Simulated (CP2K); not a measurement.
# InH3O (InH2(OH)): a chain of runs

Aim: a structure relaxation (GFN2-xTB), then vibrational wavenumbers of InH3O (InH2(OH)). 

The results are computed with CP2K 2026.2.

4 further runs of the same task are left out: 2 that didn't finish, 2 set aside as unsound or not needed.

## Step 1: Starting point

The species is InH3O (5 atoms), meant as a singlet with charge 0. SMILES: `[H][In]([H])[OH]`. All atoms were displaced at random from a relaxed shape. The run starts from this shape.

Bond lengths: In1–O4 1.988 Å, In1–H2 1.714 Å, In1–H3 1.641 Å, O4–H5 0.918 Å. Angles: In1–O4–H5 121.6°, H2–In1–O4 111.3°, H3–In1–O4 121.2°, H2–In1–H3 127.5°.

## Step 2: A geometry optimisation at GFN2-xTB (run 1)

molecule.inp reads:

```
&GLOBAL
 PROJECT_NAME molecule
 RUN_TYPE GEO_OPT
 PRINT_LEVEL LOW
&END
&FORCE_EVAL
 METHOD QUICKSTEP
 &DFT
  &QS
   METHOD XTB
   EPS_DEFAULT 1.0E-10
   &XTB
    GFN_TYPE TBLITE
    &TBLITE
     METHOD GFN2
    &END
    CHECK_ATOMIC_CHARGES F
   &END
  &END
  &POISSON
   PERIODIC NONE
   POISSON_SOLVER ANALYTIC
  &END
  &SCF
   SCF_GUESS ATOMIC
   EPS_SCF 1.0E-07
   MAX_SCF 150
   ADDED_MOS 2
   &DIAGONALIZATION
    ALGORITHM STANDARD
   &END
   &MIXING
    METHOD DIRECT_P_MIXING
    ALPHA 0.4
   &END
   &SMEAR ON
    METHOD FERMI_DIRAC
    ELECTRONIC_TEMPERATURE [K] 300
   &END
  &END
  ! extra output
  &PRINT
   &MOMENTS
    PERIODIC F
    REFERENCE COM
    MAX_MOMENT 1
   &END
   &MULLIKEN OFF
   &END
   &HIRSHFELD OFF
   &END
  &END
 &END
 ! atoms, cell and kinds
 &SUBSYS
  ! vacuum box
  &CELL
   ABC 15.3 15.3 12.7
   PERIODIC NONE
  &END
  &COORD
   UNIT bohr
   In     0.5986293     0.9379693    -0.2264440
   H      3.8161375     0.8896679    -0.5943019
   H     -1.2681763     3.4138904    -0.2746490
   O     -0.7395935    -2.4912203     0.5219348
   H     -2.4407854    -2.7826614     0.7023904
  &END
  &TOPOLOGY
   &CENTER_COORDINATES
   &END
  &END
 &END
&END
! ionic moves
&MOTION
 &GEO_OPT
  OPTIMIZER BFGS
  MAX_ITER 100
  MAX_FORCE 1.0E-04
  RMS_FORCE 6.7E-05
 &END
 ! extra output
 &PRINT
  &TRAJECTORY
   &EACH
    GEO_OPT 1
   &END
  &END
  &FORCES ON
   &EACH
    GEO_OPT 1
   &END
  &END
  &RESTART OFF
  &END
  &RESTART_HISTORY OFF
  &END
 &END
&END
```

Run with:

```sh
$ OMP_NUM_THREADS=1 cp2k.psmp molecule.inp > molecule.out
```

What it wrote:

```text
CP2K| version string:                                       CP2K version 2026.2
[...]
 GLOBAL| Method name                                                        CP2K
[...]
 GLOBAL| Run type                                                        GEO_OPT
[...]
                             - Atoms:                                          5
[...]
                             - Spherical basis functions:                     16
[...]
 Number of electrons:                                                         12
[...]
  *** SCF run converged in    17 steps ***
[...]
 ENERGY| Total FORCE_EVAL ( QS ) energy [hartree]             -6.785366573937583
[...]
 OPT| Step number                                                              0
[...]
 OPT| Total energy [hartree]                                       -6.7853665739
[...]
 OPT| Step number                                                             11
[...]
 OPT| Total energy [hartree]                                       -6.7884090681
[...]
 OPT| Step number                                                             12
[...]
 OPT| Total energy [hartree]                                       -6.7884091815
[...]
 ***                    GEOMETRY OPTIMIZATION COMPLETED                      ***
[...]
  *** SCF run converged in     1 steps ***
[...]
  Fermi energy:                                                -0.29299326072797
[...]
 TB_DIPOLE| Moment [Debye]         -0.68972122       1.17008128      -0.07867418
 TB_DIPOLE| Derivative [a.u.]       0.00000000       0.00000000       0.00000000
 ENERGY| Total FORCE_EVAL ( QS ) energy [hartree]             -6.788409181505697
[...]
```

Run time: 1.3 s. Hardware: 1 thread of Intel Xeon Platinum 8375C at 2.90GHz (Ice Lake), shared host; peak memory 0.19 GiB.

Step by step:

```tsv
step	energy from the first frame kept (eV)	largest force (eV/Å)
1	0.0000	0.6879
2	-0.0082	0.1219
3	-0.0089	0.0620
4	-0.0091	0.0390
5	-0.0092	0.0170
6	-0.0093	0.0150
7	-0.0094	0.0154
8	-0.0094	0.0113
9	-0.0094	0.0086
10	-0.0094	0.0072
11	-0.0095	0.0054
12	-0.0095	0.0025
13	-0.0095	0.0025
```

After the run. Bond lengths: In1–O4 1.925 Å, In1–H2 1.684 Å, In1–H3 1.704 Å, O4–H5 0.956 Å. Angles: In1–O4–H5 124.3°, H2–In1–O4 112.5°, H3–In1–O4 121.5°, H2–In1–H3 126.0°.

## Step 3: Vibrational wavenumbers at GFN2-xTB (run 2)

molecule.xyz reads:

```xyz
5

In     7.617563     7.948983     6.224718
H      9.288120     7.944030     6.009429
H      6.602480     9.316879     6.163929
O      6.914739     6.189617     6.565581
H      5.989742     5.998274     6.711571
```

cp2k_ase.py reads:

```python
import numpy as np
from ase.io import read
from ase.calculators.cp2k import CP2K
from ase.vibrations import Vibrations
from ase.thermochemistry import IdealGasThermo

atoms = read("molecule.xyz")
atoms.set_cell([15.3, 15.3, 12.7])
atoms.center()
cp2k_input = """
&FORCE_EVAL
    METHOD Quickstep
    &DFT
        &QS
            METHOD XTB
            EPS_DEFAULT 1.0E-10
            &XTB
                GFN_TYPE TBLITE
                &TBLITE
                    METHOD GFN2
                &END TBLITE
                CHECK_ATOMIC_CHARGES F
            &END XTB
        &END QS
        ! no periodic images
        &POISSON
            PERIODIC NONE
            POISSON_SOLVER ANALYTIC
        &END POISSON
        ! SCF settings
        &SCF
            SCF_GUESS ATOMIC
            EPS_SCF 1.0E-08
            MAX_SCF 150
            ADDED_MOS 2
            &DIAGONALIZATION
                ALGORITHM STANDARD
            &END DIAGONALIZATION
            &MIXING
                METHOD DIRECT_P_MIXING
                ALPHA 0.4
            &END MIXING
            &SMEAR ON
                METHOD FERMI_DIRAC
                ELECTRONIC_TEMPERATURE [K] 300
            &END SMEAR
        &END SCF
        &PRINT
            &MOMENTS
                PERIODIC F
                REFERENCE COM
                MAX_MOMENT 1
            &END MOMENTS
            &MULLIKEN OFF
            &END MULLIKEN
            &HIRSHFELD OFF
            &END HIRSHFELD
        &END PRINT
    &END DFT
    &SUBSYS
    &END SUBSYS
&END FORCE_EVAL
"""
calc = CP2K(command="cp2k.psmp -s", label="mol", inp=cp2k_input, basis_set=None, basis_set_file=None, potential_file=None, pseudo_potential=None, xc=None, cutoff=None, max_scf=None, charge=None, uks=False,
            force_eval_method=None, print_level="LOW", poisson_solver=None, stress_tensor=False)
atoms.calc = calc
energy = atoms.get_potential_energy()
print(f"energy {energy:.6f} eV")
vib = Vibrations(atoms, delta=0.005)
vib.run()
vib.summary()
modes = vib.get_energies()[-9:]
thermo = IdealGasThermo(vib_energies=modes, potentialenergy=energy, atoms=atoms, geometry="nonlinear", symmetrynumber=1, spin=0, ignore_imag_modes=True)
thermo.get_gibbs_energy(temperature=500, pressure=101325.0)
```

Run with:

```sh
$ OMP_NUM_THREADS=1 python cp2k_ase.py
```

What it wrote:

```text
energy -184.722008 eV
---------------------
  #    meV     cm^-1
---------------------
  0    0.8i      6.2i
  1    0.6i      4.9i
  2    0.0i      0.0i
  3    0.0       0.0
  4    0.0       0.0
  5    1.3      10.3
  6   31.2     251.4
  7   38.1     307.7
  8   51.9     418.5
  9   54.7     441.0
 10   68.6     553.4
 11   75.8     611.6
 12  191.7    1546.5
 13  206.9    1669.0
 14  451.6    3642.0
---------------------
Zero-point energy: 0.586 eV
Enthalpy components at T = 500.00 K:
===============================
Enthalpy components at T = 500.00 K:
===============================
E_pot               -184.722 eV
E_ZPE                  0.585 eV
Cv_trans (0->T)        0.065 eV
Cv_rot (0->T)          0.065 eV
Cv_vib (0->T)          0.137 eV
-------------------------------
U                   -183.870 eV
===============================
(C_v -> C_p)           0.043 eV
-------------------------------
H                   -183.827 eV
===============================

Entropy components at T = 500.00 K and P = 101325.0 Pa:
=================================================
{"":15s}{"S":13s}     {"T*S:13s}
S_trans (1 bar)    0.0018725 eV/K        0.936 eV
S_rot              0.0009956 eV/K        0.498 eV
S_elec             0.0000000 eV/K        0.000 eV
S_vib              0.0004739 eV/K        0.237 eV
S (1 bar -> P)    -0.0000011 eV/K       -0.001 eV
-------------------------------------------------
S                  0.0033408 eV/K        1.670 eV
=================================================

Free energy components at T = 500.00 K and P = 101325.0 Pa:
=======================
    H       -183.827 eV
 -T*S         -1.670 eV
-----------------------
    G       -185.498 eV
=======================
```

mol.out (excerpt; [...] marks lines left out):

```text
CP2K| version string:                                       CP2K version 2026.2
[...]
 GLOBAL| Method name                                                        CP2K
[...]
 GLOBAL| Run type                                                   ENERGY_FORCE
[...]
 *** WARNING in qs_kind_types.F:2330 :: Information provided in the input ***
[... 99 lines left out ...]
  Total energy (extrapolated to T->0):                         -6.78840918156504
[...]
  *** SCF run converged in    12 steps ***
[...]
 TB_DIPOLE| Moment [Debye]         -0.69029542       1.14428208      -0.07584229
[... 44 lines left out ...]
 TB_DIPOLE| Dipole type                                             non-periodic
[...]
  Fermi energy:                                                -0.29300856062071
[...]
 ENERGY| Total FORCE_EVAL ( QS ) energy [hartree]             -6.788404466959378
[...]
 Number of electrons:                                                         12
[...]
```

It took 2.8 s on 1 thread of Intel Xeon Platinum 8375C at 2.90GHz (Ice Lake), shared host; peak memory 0.18 GiB.

## Step 4: Summary of results

```
                                                               quantity             value
                               run 1, GFN2-xTB: total energy at the end       -6.78841 Eh
             run 1, GFN2-xTB: dipole moment (from atomic charges alone)            1.36 D
                            run 2, GFN2-xTB: lowest harmonic wavenumber          251 cm⁻¹
                           run 2, GFN2-xTB: highest harmonic wavenumber         3642 cm⁻¹
                                     run 2, GFN2-xTB: zero-point energy       56.4 kJ/mol
run 2, GFN2-xTB: ideal-gas entropy at 500 K (symmetry number 1 as used)  77.0 cal/(mol K)
```

The dipole (run 1, GFN2-xTB) comes from point charges on the atoms alone, without atomic dipoles, so it is partial. The optimisation (run 1, GFN2-xTB) took 12 steps and changed the energy by -0.083 eV. All 9 modes (run 2, GFN2-xTB) are real, so the shape is a minimum at this level.
